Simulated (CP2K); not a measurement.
**C2H6OSn (SMILES C1[CH2][SnH2][O]1): PM3**

What is the energy difference between two shapes of C2H6OSn at PM3? 

Program for the calculation: CP2K 2026.2.

## Step 1: The structure to begin with

The species is C2H6OSn (10 atoms), meant as a singlet with charge 0. SMILES: `C1[CH2][SnH2][O]1`. Geometry: a GFN2-xTB relaxation, a rough one for these elements and not checked as a minimum.

Bond lengths: C1–C2 1.531 Å, C2–Sn3 2.197 Å, C1–O4 1.412 Å, Sn3–O4 2.046 Å, C1–H5 1.093 Å, C1–H6 1.092 Å, C2–H7 1.087 Å, C2–H8 1.087 Å, Sn3–H9 1.720 Å, Sn3–H10 1.717 Å. Some angles: C1–C2–Sn3 87.4°, C2–C1–O4 107.6°, C2–Sn3–O4 68.0°, C1–O4–Sn3 96.9°, C1–C2–H7 114.3°, C1–C2–H8 114.1°, Sn3–C2–H7 114.9°, Sn3–C2–H8 114.2°, C2–C1–H5 111.3°, C2–C1–H6 111.2°.

## Step 2: Energy and forces at PM3

File molecule.inp:

```
&GLOBAL
    PROJECT molecule
    RUN_TYPE ENERGY_FORCE
    PRINT_LEVEL MEDIUM
&END GLOBAL
&FORCE_EVAL
    METHOD QS
    &DFT
        CHARGE 0
        MULTIPLICITY 1
        # Quickstep
        &QS
            METHOD PM3
            EPS_DEFAULT 1.0E-10
            &SE
                &COULOMB
                    CUTOFF [angstrom] 50
                    RC_RANGE [angstrom] 0
                &END COULOMB
                &EXCHANGE
                    CUTOFF [angstrom] 50
                    RC_RANGE [angstrom] 0
                &END EXCHANGE
            &END SE
        &END QS
        &POISSON
            PERIODIC NONE
            POISSON_SOLVER ANALYTIC
        &END POISSON
        &SCF
            SCF_GUESS ATOMIC
            EPS_SCF 1.0E-07
            MAX_SCF 40
            &OT ON
                MINIMIZER DIIS
                PRECONDITIONER FULL_SINGLE_INVERSE
            &END OT
            &OUTER_SCF
                EPS_SCF 1.0E-07
                MAX_SCF 5
            &END OUTER_SCF
        &END SCF
        # extra output
        &PRINT
            &MOMENTS
                PERIODIC F
                REFERENCE COM
                MAX_MOMENT 1
            &END MOMENTS
            &MO_CUBES
                NLUMO 3
                NHOMO -1
                WRITE_CUBE F
            &END MO_CUBES
            &HIRSHFELD OFF
            &END HIRSHFELD
        &END PRINT
    &END DFT
    &SUBSYS
        &CELL
            ABC [angstrom] 20.6 18.7 20
            PERIODIC NONE
        &END CELL
        &COORD
            C      8.930795    10.032215     9.055560
            C      9.166445     8.530165     9.235930
            Sn    11.021955     9.047995    10.292060
            O     10.021775    10.709935     9.641280
            H      8.870155    10.300365     7.998210
            H      8.007115    10.349505     9.545070
            H      8.417485     8.030625     9.844950
            H      9.318785     7.990065     8.304950
            H     11.204455     9.069675    12.001790
            H     12.592885     8.971895     9.602000
        &END COORD
    &END SUBSYS
    # extra output
    &PRINT
        &FORCES ON
        &END FORCES
    &END PRINT
&END FORCE_EVAL
```

Command:

```
$ OMP_NUM_THREADS=1 cp2k.psmp -i molecule.inp -o molecule.out
```

What it wrote:

```text
CP2K| version string:                                       CP2K version 2026.2
[...]
 GLOBAL| Method name                                                        CP2K
[...]
 GLOBAL| Run type                                                   ENERGY_FORCE
[...]
                             - Atoms:                                         10
[...]
                             - Spherical basis functions:                     22
[...]
 Number of electrons:                                                         24
[...]
     1 OT DIIS     0.80E-01    0.0     0.36073286       -21.2133423792 -2.12E+01
[...]
    24 OT DIIS     0.80E-01    0.0     0.00000007       -25.8351025568 -1.12E-12
  *** SCF run converged in    24 steps ***
  Core-core repulsion energy [eV]:                           1465.53787425606879
  Core Hamiltonian energy [eV]:                             -1084.65511405706002
  Two-electron integral energy [eV]:                        -2167.78330569158788
  Electronic energy [eV]:                                   -2168.54676690285396
  Total energy [eV]:                                         -703.00889264678517
  Atomic reference energy [eV]:                               703.22047671090138
  Heat of formation [kcal/mol]:                                 4.87924481760175
[...]
 SE_DIPOLE| Moment [Debye]         -0.09477698       2.78363920      -0.18349268
 SE_DIPOLE| Derivative [a.u.]       0.00000000       0.00000000       0.00000000
 *** WARNING in qs_scf_post_se.F:140 :: Printing of MO cube files not ***
 *** implemented for Semi-Empirical method.                           ***
 ENERGY| Total FORCE_EVAL ( QS ) energy [hartree]            -25.835102556807726
 FORCES| Atomic forces [hartree/bohr]
 FORCES|   Atom     x               y               z               |f|
 FORCES|      1  9.45869395E-03 -8.92776645E-04  5.25571511E-03   1.08575542E-02
 FORCES|      2  1.03962183E-02 -1.97644658E-03  5.99941849E-03   1.21647325E-02
 FORCES|      3  7.43312301E-03  1.06428091E-02  4.42513509E-03   1.37150473E-02
 FORCES|      4 -2.77597312E-03 -3.40319917E-03 -1.26050849E-03   4.56909981E-03
 FORCES|      5 -3.08223189E-04  4.59895256E-03 -7.16855821E-03   8.52253442E-03
 FORCES|      6 -6.20542483E-03  4.96940114E-03  3.30642377E-03   8.61015001E-03
 FORCES|      7 -2.85627230E-03 -3.70583951E-03  8.56262144E-04   4.75654525E-03
 FORCES|      8 -8.38746062E-04 -3.99012460E-03 -2.77298790E-03   4.93092802E-03
 FORCES|      9 -3.74160967E-03 -3.36000245E-03 -1.06557049E-02   1.17827546E-02
 FORCES|     10 -1.05617860E-02 -2.88277385E-03  2.01480486E-03   1.11319876E-02
 FORCES| Sum    -1.24900090E-15  4.57966998E-16 -4.30211422E-16
 FORCES| Total atomic force                                       1.39814838E-15
[...]
```

Wall time 1.3 s (1 thread of AMD EPYC 9R45 (Zen 5), shared host); peak memory 0.19 GiB.

## Step 3: The distorted shape at the same level

File qs.inp:

```
&FORCE_EVAL
    METHOD QUICKSTEP
    &DFT
        CHARGE 0
        MULTIPLICITY 1
        # Quickstep
        &QS
            METHOD PM3
            EPS_DEFAULT 1.0E-10
            &SE
                &COULOMB
                    CUTOFF [angstrom] 50
                    RC_RANGE [angstrom] 0
                &END COULOMB
                &EXCHANGE
                    CUTOFF [angstrom] 50
                    RC_RANGE [angstrom] 0
                &END EXCHANGE
            &END SE
        &END QS
        # cluster boundary conditions
        &POISSON
            PERIODIC NONE
            POISSON_SOLVER ANALYTIC
        &END POISSON
        &SCF
            SCF_GUESS ATOMIC
            EPS_SCF 1.0E-07
            MAX_SCF 40
            &OT ON
                MINIMIZER DIIS
                PRECONDITIONER FULL_SINGLE_INVERSE
            &END OT
            &OUTER_SCF
                EPS_SCF 1.0E-07
                MAX_SCF 5
            &END OUTER_SCF
        &END SCF
        # extra output
        &PRINT
            &MOMENTS
                PERIODIC F
                REFERENCE COM
                MAX_MOMENT 1
            &END MOMENTS
            &MO_CUBES
                NLUMO 3
                NHOMO -1
                WRITE_CUBE F
            &END MO_CUBES
            &HIRSHFELD OFF
            &END HIRSHFELD
        &END PRINT
    &END DFT
    &SUBSYS
        &CELL
            ABC [angstrom] 20.6 18.7 20
            PERIODIC NONE
        &END CELL
        &COORD
            C      8.883665    10.332624     9.019486
            C      9.166445     8.530165     9.235930
            Sn    11.021955     9.047995    10.292060
            O     10.021775    10.709935     9.641280
            H      8.870155    10.300365     7.998210
            H      8.007115    10.349505     9.545070
            H      8.417485     8.030625     9.844950
            H      9.318785     7.990065     8.304950
            H     11.204455     9.069675    12.001790
            H     12.592885     8.971895     9.602000
        &END COORD
    &END SUBSYS
    # extra output
    &PRINT
        &FORCES ON
        &END FORCES
    &END PRINT
&END FORCE_EVAL
&GLOBAL
    PROJECT_NAME qs
    RUN_TYPE ENERGY_FORCE
    PRINT_LEVEL MEDIUM
&END GLOBAL
```

Command:

```
$ OMP_NUM_THREADS=1 cp2k.psmp -i qs.inp -o qs.out
```

What it wrote:

```text
CP2K| version string:                                       CP2K version 2026.2
[...]
 GLOBAL| Method name                                                        CP2K
[...]
 GLOBAL| Run type                                                   ENERGY_FORCE
[...]
                             - Atoms:                                         10
[...]
                             - Spherical basis functions:                     22
[...]
 Number of electrons:                                                         24
[...]
     1 OT DIIS     0.80E-01    0.0     0.35232226       -21.2368036205 -2.12E+01
[...]
    29 OT DIIS     0.80E-01    0.0     0.00000008       -25.7835503717 -1.07E-12
  *** SCF run converged in    29 steps ***
  Core-core repulsion energy [eV]:                           1451.33238947973359
  Core Hamiltonian energy [eV]:                             -1085.35593716878225
  Two-electron integral energy [eV]:                        -2135.16507731956744
  Electronic energy [eV]:                                   -2152.93847582856597
  Total energy [eV]:                                         -701.60608634883238
  Atomic reference energy [eV]:                               703.22047671090138
  Heat of formation [kcal/mol]:                                37.22872911347382
[...]
 SE_DIPOLE| Moment [Debye]         -0.11109091       2.11940037      -0.17601482
 SE_DIPOLE| Derivative [a.u.]       0.00000000       0.00000000       0.00000000
 *** WARNING in qs_scf_post_se.F:140 :: Printing of MO cube files not ***
 *** implemented for Semi-Empirical method.                           ***
 ENERGY| Total FORCE_EVAL ( QS ) energy [hartree]            -25.783550371687468
 FORCES| Atomic forces [hartree/bohr]
 FORCES|   Atom     x               y               z               |f|
 FORCES|      1  6.10776840E-02 -1.19840030E-01  3.84519676E-02   1.39895211E-01
 FORCES|      2  1.57430272E-03  2.11602243E-02  4.68960509E-04   2.12238885E-02
 FORCES|      3 -1.09291329E-02  1.25849010E-02 -6.08627526E-03   1.77445323E-02
 FORCES|      4  1.63818540E-02  3.73668890E-02  7.90408269E-03   4.15586821E-02
 FORCES|      5 -1.64831364E-03  2.26376476E-02 -5.61792997E-02   6.05912019E-02
 FORCES|      6 -4.78753465E-02  2.51980210E-02  2.67706952E-02   6.03627301E-02
 FORCES|      7 -1.52338237E-03  1.85231200E-03 -1.44404500E-03   2.79946773E-03
 FORCES|      8 -2.12805301E-03  1.78578144E-03 -7.46277092E-04   2.87655253E-03
 FORCES|      9 -3.55211361E-03 -1.67870010E-03 -1.17597377E-02   1.23986683E-02
 FORCES|     10 -1.13774987E-02 -1.06704658E-03  2.61992877E-03   1.17239111E-02
 FORCES| Sum     5.16947596E-16 -8.60422844E-16 -1.94289029E-16
 FORCES| Total atomic force                                       1.02240428E-15
[...]
```

It took 1.3 s on 1 thread of AMD EPYC 9R45 (Zen 5), shared host; peak memory 0.19 GiB.

## Step 4: Results

Level: PM3.

| quantity | value |
| --- | --- |
| first shape: total energy | -25.83510 Eh |
| first shape: dipole moment | 2.79 D |
| first shape: heat of formation at this unrelaxed shape | 4.9 kcal/mol |
| first shape: largest force on an atom | 0.705 eV/Å |
| distorted shape: total energy | -25.78355 Eh |
| distorted shape: dipole moment | 2.13 D |
| distorted shape: heat of formation at this unrelaxed shape | 37.2 kcal/mol |
| distorted shape: largest force on an atom | 7.194 eV/Å |
| energy change with the atoms displaced | 1.403 eV |

With the atoms displaced the energy rises by 1.40 eV (32 kcal/mol). The first shape isn't relaxed at this level, so the change isn't measured from a minimum. The largest force (first shape) is 0.71 eV/Å: the shape isn't a stationary point for this species at this level.
